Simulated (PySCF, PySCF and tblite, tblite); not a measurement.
# C₆H₁₁N: a scan of pyramidal angle, part 3 of 4

PySCF and tblite. Atoms count from 0.

## Step 14: Couplings, coordinate held at 39.5: B3LYP/pcJ-1+6-31G*

The job: settings as JSON, then the geometry in Å.

```
{"job": {"kind": "j", "xc": "B3LYP", "basis": {"default": "6-31G*", "H": "pcJ-1", "N": "pcJ-1"}, "nuclei": ["H", "N"], "every": 2, "pop": false}, "charge": 0, "multiplicity": 1}
C     -0.513581    -1.606202     0.028281
C      0.803075    -1.482105    -0.017073
C      1.497051    -0.248523    -0.511189
C      1.125087     1.007120     0.286823
N     -0.154590     1.564429    -0.151349
C     -1.278876     0.782323     0.362951
C     -1.458190    -0.528554    -0.412472
H     -0.957184    -2.519448     0.400151
H      1.433932    -2.293966     0.317469
H      1.224055    -0.063308    -1.553636
H      2.576965    -0.390713    -0.459906
H      1.124439     0.769488     1.364042
H      1.886318     1.771704     0.105464
H     -0.222675     2.455140     0.339609
H     -2.179059     1.389691     0.228991
H     -1.169850     0.559894     1.437952
H     -1.294702    -0.304948    -1.470235
H     -2.486143    -0.871212    -0.289785
```

Standard output:

```text
coarse grid: 14400 points
cycle   1  E = -289.9678807769  dE =  8.079e-01  |g| = 4.885e-01  |ddm| = 3.494e+00
cycle   2  E = -289.9398456671  dE =  2.804e-02  |g| = 6.072e-01  |ddm| = 1.104e+00
cycle   3  E = -290.0321978117  dE = -9.235e-02  |g| = 6.829e-02  |ddm| = 6.487e-01
cycle   4  E = -290.0329904319  dE = -7.926e-04  |g| = 2.783e-02  |ddm| = 8.049e-02
cycle   5  E = -290.0331460962  dE = -1.557e-04  |g| = 8.964e-03  |ddm| = 2.972e-02
cycle   6  E = -290.0331626340  dE = -1.654e-05  |g| = 1.295e-03  |ddm| = 8.693e-03
cycle   7  E = -290.0331630073  dE = -3.733e-07  |g| = 4.717e-04  |ddm| = 1.564e-03
final grid: 137336 points
cycle   8  E = -289.9940804591  dE = -6.309e-05  |g| = 7.183e-03  |ddm| = 3.367e-02
cycle   9  E = -289.9940739143  dE =  6.545e-06  |g| = 8.827e-03  |ddm| = 1.500e-02
cycle  10  E = -289.9940941251  dE = -2.021e-05  |g| = 7.441e-04  |ddm| = 8.768e-03
cycle  11  E = -289.9940942303  dE = -1.052e-07  |g| = 2.898e-04  |ddm| = 9.948e-04
cycle  12  E = -289.9940942471  dE = -1.674e-08  |g| = 1.142e-04  |ddm| = 3.287e-04
cycle  13  E = -289.9940942499  dE = -2.842e-09  |g| = 3.426e-05  |ddm| = 1.181e-04
cycle  14  E = -289.9940942502  dE = -2.983e-10  |g| = 5.499e-06  |ddm| = 3.405e-05
converged SCF energy = -289.9940942502

Indirect spin-spin couplings (Hz)
  i      j    bonds     total        FC       PSO       DSO        SD
  4 N    9 H    3     -3.071    -3.080     0.106    -0.112     0.016
  4 N   10 H    3     -6.333    -6.443    -0.031     0.154    -0.013
  4 N   11 H    2      0.596     0.628    -0.129     0.071     0.027
  4 N   12 H    2     -2.256    -2.252    -0.065     0.031     0.029
  4 N   13 H    1    -60.149   -56.646    -3.021    -0.373    -0.110
  4 N   14 H    2     -2.273    -2.268    -0.065     0.031     0.029
  4 N   15 H    2      0.600     0.631    -0.129     0.071     0.027
  4 N   16 H    3     -3.022    -3.031     0.105    -0.111     0.015
  4 N   17 H    3     -6.346    -6.457    -0.031     0.155    -0.013
  7 H    8 H    3     11.415    11.842    -0.034    -0.393         -
  7 H    9 H    4     -3.948    -3.313     0.967    -1.602         -
  7 H   10 H    4      0.356     0.932     1.124    -1.700         -
  7 H   12 H    5     -0.596    -0.081     1.097    -1.611         -
  7 H   13 H    5     -0.371    -0.004     1.311    -1.678         -
  7 H   15 H    4     -0.420    -0.309     0.169    -0.280         -
  7 H   16 H    3      4.483     5.160     1.342    -2.019         -
  7 H   17 H    3     10.028     9.834    -0.099     0.292         -
  8 H    9 H    3      4.500     5.178     1.343    -2.021         -
  8 H   10 H    3     10.023     9.830    -0.097     0.290         -
  8 H   11 H    4     -0.419    -0.308     0.168    -0.279         -
  8 H   13 H    5     -0.372    -0.005     1.312    -1.679         -
  8 H   14 H    5     -0.587    -0.072     1.097    -1.611         -
  8 H   16 H    4     -3.949    -3.315     0.966    -1.600         -
  8 H   17 H    4      0.348     0.924     1.123    -1.699         -
  9 H   10 H    2    -14.920   -14.588     1.728    -2.060         -
  9 H   11 H    3      9.955    10.782     1.755    -2.582         -
  9 H   12 H    3      1.208     1.389     0.423    -0.604         -
  9 H   13 H    4     -0.204    -0.112     1.712    -1.804         -
  9 H   14 H    5     -0.161     0.093     0.795    -1.049         -
  9 H   15 H    5     -0.491    -0.147     0.913    -1.257         -
  9 H   16 H    5      2.737     2.113    -1.682     2.305         -
 10 H   11 H    3      0.413     0.632     0.470    -0.689         -
 10 H   12 H    3      7.514     7.400    -0.225     0.339         -
 10 H   13 H    4      1.186     1.531     1.519    -1.864         -
 10 H   14 H    5     -0.428     0.027     1.219    -1.675         -
 10 H   15 H    5     -0.397    -0.037     0.827    -1.187         -
 10 H   17 H    5     -0.452     0.072     1.139    -1.663         -
 11 H   12 H    2    -11.544   -11.095     1.480    -1.930         -
 11 H   13 H    3      1.085     1.183     0.333    -0.431         -
 11 H   14 H    4     -0.725    -0.333     1.036    -1.428         -
 11 H   15 H    4      0.457    -0.178    -1.666     2.301         -
 11 H   16 H    5     -0.491    -0.147     0.910    -1.254         -
 11 H   17 H    5     -0.395    -0.036     0.822    -1.181         -
 12 H   13 H    3      5.585     5.528    -0.146     0.202         -
 12 H   14 H    4      0.591     0.922     1.460    -1.791         -
 12 H   15 H    4     -0.724    -0.334     1.032    -1.423         -
 12 H   16 H    5     -0.160     0.097     0.801    -1.058         -
 12 H   17 H    5     -0.429     0.027     1.220    -1.676         -
 13 H   14 H    3      5.520     5.466    -0.139     0.194         -
 13 H   15 H    3      1.130     1.226     0.324    -0.420         -
 13 H   16 H    4     -0.214    -0.120     1.712    -1.806         -
 13 H   17 H    4      1.190     1.535     1.520    -1.865         -
 14 H   15 H    2    -11.553   -11.104     1.481    -1.930         -
 14 H   16 H    3      1.260     1.437     0.413    -0.590         -
 14 H   17 H    3      7.455     7.342    -0.222     0.334         -
 15 H   16 H    3     10.029    10.857     1.756    -2.584         -
 15 H   17 H    3      0.433     0.647     0.461    -0.676         -
 16 H   17 H    2    -14.915   -14.583     1.728    -2.059         -
```

Run time: 44 s. Hardware: 1 thread of Intel Xeon Platinum 8488C, shared host; peak memory 1.1 GiB.

In short: HOMO -6.32 eV, LUMO 0.60 eV; dipole 1.05 D.

## Step 15: Couplings, coordinate held at -0.4: B3LYP/pcJ-1+6-31G*

The job: settings as JSON, then the geometry in Å.

```
{"job": {"kind": "j", "xc": "B3LYP", "basis": {"default": "6-31G*", "H": "pcJ-1", "N": "pcJ-1"}, "nuclei": ["H", "N"], "every": 2, "pop": false}, "charge": 0, "multiplicity": 1}
C     -0.519070    -1.582063    -0.036702
C      0.799005    -1.458532    -0.079610
C      1.550917    -0.218359    -0.469858
C      1.159355     1.008733     0.378895
N     -0.141103     1.510384     0.067627
C     -1.303999     0.778310     0.456901
C     -1.512439    -0.506276    -0.371164
H     -0.940957    -2.534453     0.257386
H      1.408377    -2.314390     0.180546
H      1.347386     0.015370    -1.519734
H      2.622378    -0.395105    -0.363248
H      1.201109     0.724822     1.442177
H      1.888637     1.804981     0.210358
H     -0.237030     2.369361    -0.431436
H     -2.177289     1.424288     0.337089
H     -1.226848     0.499572     1.519618
H     -1.424562    -0.245548    -1.430735
H     -2.522822    -0.879390    -0.196612
```

Standard output:

```text
coarse grid: 14400 points
cycle   1  E = -289.9617424174  dE =  8.500e-01  |g| = 5.031e-01  |ddm| = 3.535e+00
cycle   2  E = -289.9284525361  dE =  3.329e-02  |g| = 6.399e-01  |ddm| = 1.164e+00
cycle   3  E = -290.0295432156  dE = -1.011e-01  |g| = 6.134e-02  |ddm| = 6.970e-01
cycle   4  E = -290.0301879553  dE = -6.447e-04  |g| = 2.783e-02  |ddm| = 8.533e-02
cycle   5  E = -290.0303496148  dE = -1.617e-04  |g| = 8.418e-03  |ddm| = 3.186e-02
cycle   6  E = -290.0303643593  dE = -1.474e-05  |g| = 9.800e-04  |ddm| = 8.639e-03
cycle   7  E = -290.0303645645  dE = -2.053e-07  |g| = 4.050e-04  |ddm| = 1.302e-03
final grid: 137336 points
cycle   8  E = -289.9907921758  dE = -5.608e-05  |g| = 7.047e-03  |ddm| = 3.154e-02
cycle   9  E = -289.9907854638  dE =  6.712e-06  |g| = 8.781e-03  |ddm| = 1.544e-02
cycle  10  E = -289.9908053024  dE = -1.984e-05  |g| = 6.676e-04  |ddm| = 8.884e-03
cycle  11  E = -289.9908053796  dE = -7.718e-08  |g| = 3.145e-04  |ddm| = 9.197e-04
cycle  12  E = -289.9908054001  dE = -2.051e-08  |g| = 9.955e-05  |ddm| = 3.383e-04
cycle  13  E = -289.9908054022  dE = -2.115e-09  |g| = 3.762e-05  |ddm| = 1.159e-04
cycle  14  E = -289.9908054026  dE = -3.538e-10  |g| = 4.622e-06  |ddm| = 3.685e-05
converged SCF energy = -289.9908054026

Indirect spin-spin couplings (Hz)
  i      j    bonds     total        FC       PSO       DSO        SD
  4 N    7 H    4      0.159     0.094    -0.081     0.136     0.010
  4 N    8 H    4      0.158     0.093    -0.081     0.136     0.010
  4 N    9 H    3     -2.182    -2.182     0.090    -0.068    -0.022
  4 N   10 H    3     -5.822    -5.983     0.009     0.162    -0.010
  4 N   11 H    2     -0.166    -0.089    -0.114     0.027     0.010
  4 N   12 H    2      0.673     0.743    -0.109     0.036     0.003
  4 N   13 H    1   -103.729   -99.680    -3.106    -0.450    -0.493
  4 N   14 H    2      0.679     0.750    -0.109     0.036     0.003
  4 N   15 H    2     -0.173    -0.096    -0.114     0.027     0.010
  4 N   16 H    3     -2.166    -2.167     0.090    -0.067    -0.022
  4 N   17 H    3     -5.836    -5.997     0.009     0.162    -0.010
  7 H    8 H    3     12.419    12.802    -0.132    -0.251         -
  7 H    9 H    4     -4.071    -3.455     0.951    -1.567         -
  7 H   10 H    4      0.186     0.742     1.086    -1.641         -
  7 H   12 H    5     -0.601    -0.090     1.100    -1.610         -
  7 H   13 H    5     -0.435    -0.044     1.422    -1.813         -
  7 H   15 H    4     -0.430    -0.307     0.222    -0.346         -
  7 H   16 H    3      3.970     4.600     1.276    -1.906         -
  7 H   17 H    3     10.328    10.110    -0.137     0.355         -
  8 H    9 H    3      3.975     4.605     1.276    -1.906         -
  8 H   10 H    3     10.319    10.102    -0.134     0.351         -
  8 H   11 H    4     -0.430    -0.306     0.222    -0.346         -
  8 H   13 H    5     -0.434    -0.044     1.421    -1.812         -
  8 H   14 H    5     -0.597    -0.087     1.100    -1.610         -
  8 H   16 H    4     -4.072    -3.456     0.950    -1.566         -
  8 H   17 H    4      0.179     0.735     1.086    -1.641         -
  9 H   10 H    2    -14.434   -14.122     1.761    -2.072         -
  9 H   11 H    3     10.562    11.392     1.783    -2.613         -
  9 H   12 H    3      2.101     2.225     0.364    -0.489         -
  9 H   13 H    4     -0.160    -0.221     0.192    -0.131         -
  9 H   14 H    5     -0.170     0.088     0.786    -1.043         -
  9 H   15 H    5     -0.486    -0.133     0.930    -1.284         -
  9 H   16 H    5      3.225     2.780    -1.285     1.730         -
  9 H   17 H    5     -0.197     0.176     0.758    -1.131         -
 10 H   11 H    3      0.694     0.817     0.363    -0.485         -
 10 H   12 H    3      4.909     4.844    -0.088     0.154         -
 10 H   13 H    4     -0.221     0.152     1.346    -1.719         -
 10 H   14 H    5     -0.362     0.082     1.195    -1.640         -
 10 H   15 H    5     -0.322     0.025     0.791    -1.138         -
 10 H   16 H    5     -0.198     0.175     0.758    -1.130         -
 10 H   17 H    5     -0.737    -0.224     1.094    -1.607         -
 11 H   12 H    2    -14.488   -14.020     1.483    -1.951         -
 11 H   13 H    3      5.116     5.451     2.753    -3.087         -
 11 H   15 H    4      0.506    -0.003    -1.425     1.934         -
 11 H   16 H    5     -0.486    -0.133     0.930    -1.283         -
 11 H   17 H    5     -0.321     0.026     0.789    -1.136         -
 12 H   13 H    3      7.981     7.853     0.075     0.052         -
 12 H   14 H    4      0.264     0.577     1.415    -1.728         -
 12 H   16 H    5     -0.169     0.089     0.789    -1.047         -
 12 H   17 H    5     -0.362     0.083     1.196    -1.641         -
 13 H   14 H    3      7.985     7.858     0.075     0.053         -
 13 H   15 H    3      5.091     5.425     2.751    -3.085         -
 13 H   16 H    4     -0.161    -0.222     0.195    -0.135         -
 13 H   17 H    4     -0.218     0.156     1.348    -1.722         -
 14 H   15 H    2    -14.486   -14.018     1.484    -1.952         -
 14 H   16 H    3      2.129     2.252     0.360    -0.482         -
 14 H   17 H    3      4.886     4.822    -0.086     0.150         -
 15 H   16 H    3     10.579    11.409     1.784    -2.614         -
 15 H   17 H    3      0.706     0.827     0.359    -0.480         -
 16 H   17 H    2    -14.439   -14.129     1.760    -2.071         -
```

Run time: 45 s. Hardware: 1 thread of Intel Xeon Platinum 8488C, shared host; peak memory 1.1 GiB.

This run: HOMO -5.24 eV, LUMO 0.66 eV; dipole 0.75 D.

## Step 16: Couplings, coordinate held at -39.1: B3LYP/pcJ-1+6-31G*

The job: settings as JSON, then the geometry in Å.

```
{"job": {"kind": "j", "xc": "B3LYP", "basis": {"default": "6-31G*", "H": "pcJ-1", "N": "pcJ-1"}, "nuclei": ["H", "N"], "every": 2, "pop": false}, "charge": 0, "multiplicity": 1}
C     -0.519028    -1.563794    -0.043504
C      0.797851    -1.440622    -0.084795
C      1.501698    -0.171326    -0.464916
C      1.141141     1.016906     0.441206
N     -0.148115     1.659020     0.197850
C     -1.278590     0.790643     0.516611
C     -1.468204    -0.449275    -0.372072
H     -0.961878    -2.507976     0.241212
H      1.425071    -2.284351     0.167071
H      1.250720     0.091128    -1.499913
H      2.580590    -0.326477    -0.418366
H      1.171923     0.703821     1.488698
H      1.897193     1.798011     0.304034
H     -0.189163     1.758384    -0.817742
H     -2.173185     1.417473     0.430893
H     -1.186193     0.483700     1.562287
H     -1.334974    -0.151164    -1.419225
H     -2.494656    -0.801290    -0.259129
```

Standard output:

```text
coarse grid: 14400 points
cycle   1  E = -289.9685231784  dE =  8.036e-01  |g| = 4.798e-01  |ddm| = 3.497e+00
cycle   2  E = -289.9534061874  dE =  1.512e-02  |g| = 5.543e-01  |ddm| = 1.065e+00
cycle   3  E = -290.0312400609  dE = -7.783e-02  |g| = 6.747e-02  |ddm| = 5.891e-01
cycle   4  E = -290.0320655185  dE = -8.255e-04  |g| = 2.185e-02  |ddm| = 7.613e-02
cycle   5  E = -290.0321500197  dE = -8.450e-05  |g| = 1.044e-02  |ddm| = 2.787e-02
cycle   6  E = -290.0321733973  dE = -2.338e-05  |g| = 1.117e-03  |ddm| = 9.995e-03
cycle   7  E = -290.0321736809  dE = -2.836e-07  |g| = 3.933e-04  |ddm| = 1.443e-03
final grid: 137336 points
cycle   8  E = -289.9929246678  dE = -6.576e-05  |g| = 7.109e-03  |ddm| = 3.319e-02
cycle   9  E = -289.9929195059  dE =  5.162e-06  |g| = 8.421e-03  |ddm| = 1.456e-02
cycle  10  E = -289.9929381360  dE = -1.863e-05  |g| = 6.354e-04  |ddm| = 8.256e-03
cycle  11  E = -289.9929382212  dE = -8.526e-08  |g| = 1.703e-04  |ddm| = 8.785e-04
cycle  12  E = -289.9929382254  dE = -4.187e-09  |g| = 1.142e-04  |ddm| = 2.507e-04
cycle  13  E = -289.9929382287  dE = -3.287e-09  |g| = 2.393e-05  |ddm| = 1.137e-04
cycle  14  E = -289.9929382288  dE = -1.469e-10  |g| = 4.049e-06  |ddm| = 2.552e-05
converged SCF energy = -289.9929382288

Indirect spin-spin couplings (Hz)
  i      j    bonds     total        FC       PSO       DSO        SD
  4 N    9 H    3     -1.597    -1.601    -0.000    -0.034     0.038
  4 N   10 H    3     -1.724    -1.894     0.015     0.167    -0.011
  4 N   11 H    2     -1.783    -1.680    -0.115     0.022    -0.010
  4 N   12 H    2     -4.457    -4.482    -0.028     0.019     0.034
  4 N   13 H    1    -59.136   -55.577    -3.037    -0.404    -0.119
  4 N   14 H    2     -4.455    -4.480    -0.028     0.019     0.034
  4 N   15 H    2     -1.781    -1.678    -0.115     0.022    -0.010
  4 N   16 H    3     -1.596    -1.600    -0.000    -0.034     0.038
  4 N   17 H    3     -1.726    -1.896     0.015     0.167    -0.011
  7 H    8 H    3     11.572    11.996    -0.042    -0.382         -
  7 H    9 H    4     -3.921    -3.288     0.957    -1.590         -
  7 H   10 H    4      0.353     0.927     1.116    -1.690         -
  7 H   12 H    5     -0.660    -0.148     1.094    -1.606         -
  7 H   13 H    5     -0.353     0.119     0.971    -1.444         -
  7 H   15 H    4     -0.420    -0.301     0.185    -0.304         -
  7 H   16 H    3      4.248     4.903     1.308    -1.964         -
  7 H   17 H    3      9.935     9.737    -0.108     0.306         -
  8 H    9 H    3      4.247     4.902     1.309    -1.965         -
  8 H   10 H    3      9.933     9.735    -0.109     0.307         -
  8 H   11 H    4     -0.419    -0.301     0.184    -0.302         -
  8 H   13 H    5     -0.353     0.119     0.971    -1.444         -
  8 H   14 H    5     -0.658    -0.146     1.094    -1.606         -
  8 H   16 H    4     -3.924    -3.291     0.957    -1.590         -
  8 H   17 H    4      0.352     0.927     1.116    -1.690         -
  9 H   10 H    2    -15.338   -15.064     1.699    -1.972         -
  9 H   11 H    3     10.919    11.773     1.749    -2.604         -
  9 H   12 H    3      1.445     1.614     0.401    -0.571         -
  9 H   14 H    5     -0.153     0.106     0.769    -1.028         -
  9 H   15 H    5     -0.423    -0.056     0.903    -1.269         -
  9 H   16 H    5      2.551     1.991    -1.543     2.103         -
 10 H   11 H    3      0.755     0.950     0.438    -0.633         -
 10 H   12 H    3      5.959     5.852    -0.197     0.303         -
 10 H   13 H    4     -0.965    -0.577     0.812    -1.200         -
 10 H   14 H    5     -0.315     0.139     1.205    -1.659         -
 10 H   15 H    5     -0.366    -0.003     0.820    -1.183         -
 10 H   17 H    5     -0.598    -0.070     1.125    -1.652         -
 11 H   12 H    2    -14.853   -14.398     1.476    -1.931         -
 11 H   13 H    3     13.229    13.736     2.861    -3.367         -
 11 H   14 H    4     -0.366     0.009     1.101    -1.475         -
 11 H   15 H    4      0.193    -0.382    -1.536     2.111         -
 11 H   16 H    5     -0.423    -0.056     0.903    -1.269         -
 11 H   17 H    5     -0.366    -0.003     0.819    -1.182         -
 12 H   13 H    3      1.317     1.351     0.519    -0.553         -
 12 H   14 H    4     -0.171     0.142     1.472    -1.785         -
 12 H   15 H    4     -0.366     0.009     1.101    -1.475         -
 12 H   16 H    5     -0.153     0.107     0.769    -1.029         -
 12 H   17 H    5     -0.315     0.139     1.205    -1.659         -
 13 H   14 H    3      1.319     1.353     0.519    -0.552         -
 13 H   15 H    3     13.224    13.731     2.861    -3.367         -
 13 H   17 H    4     -0.965    -0.577     0.813    -1.201         -
 14 H   15 H    2    -14.865   -14.410     1.475    -1.929         -
 14 H   16 H    3      1.446     1.616     0.401    -0.570         -
 14 H   17 H    3      5.952     5.846    -0.197     0.303         -
 15 H   16 H    3     10.926    11.780     1.749    -2.603         -
 15 H   17 H    3      0.758     0.952     0.437    -0.632         -
 16 H   17 H    2    -15.333   -15.058     1.699    -1.974         -
```

Wall time 55 s (1 thread of Intel Xeon Platinum 8488C, shared host); peak memory 1.1 GiB.

Key values: HOMO -5.87 eV, LUMO 0.45 eV; dipole 1.33 D.

(Part 3 of 4 ends here.)
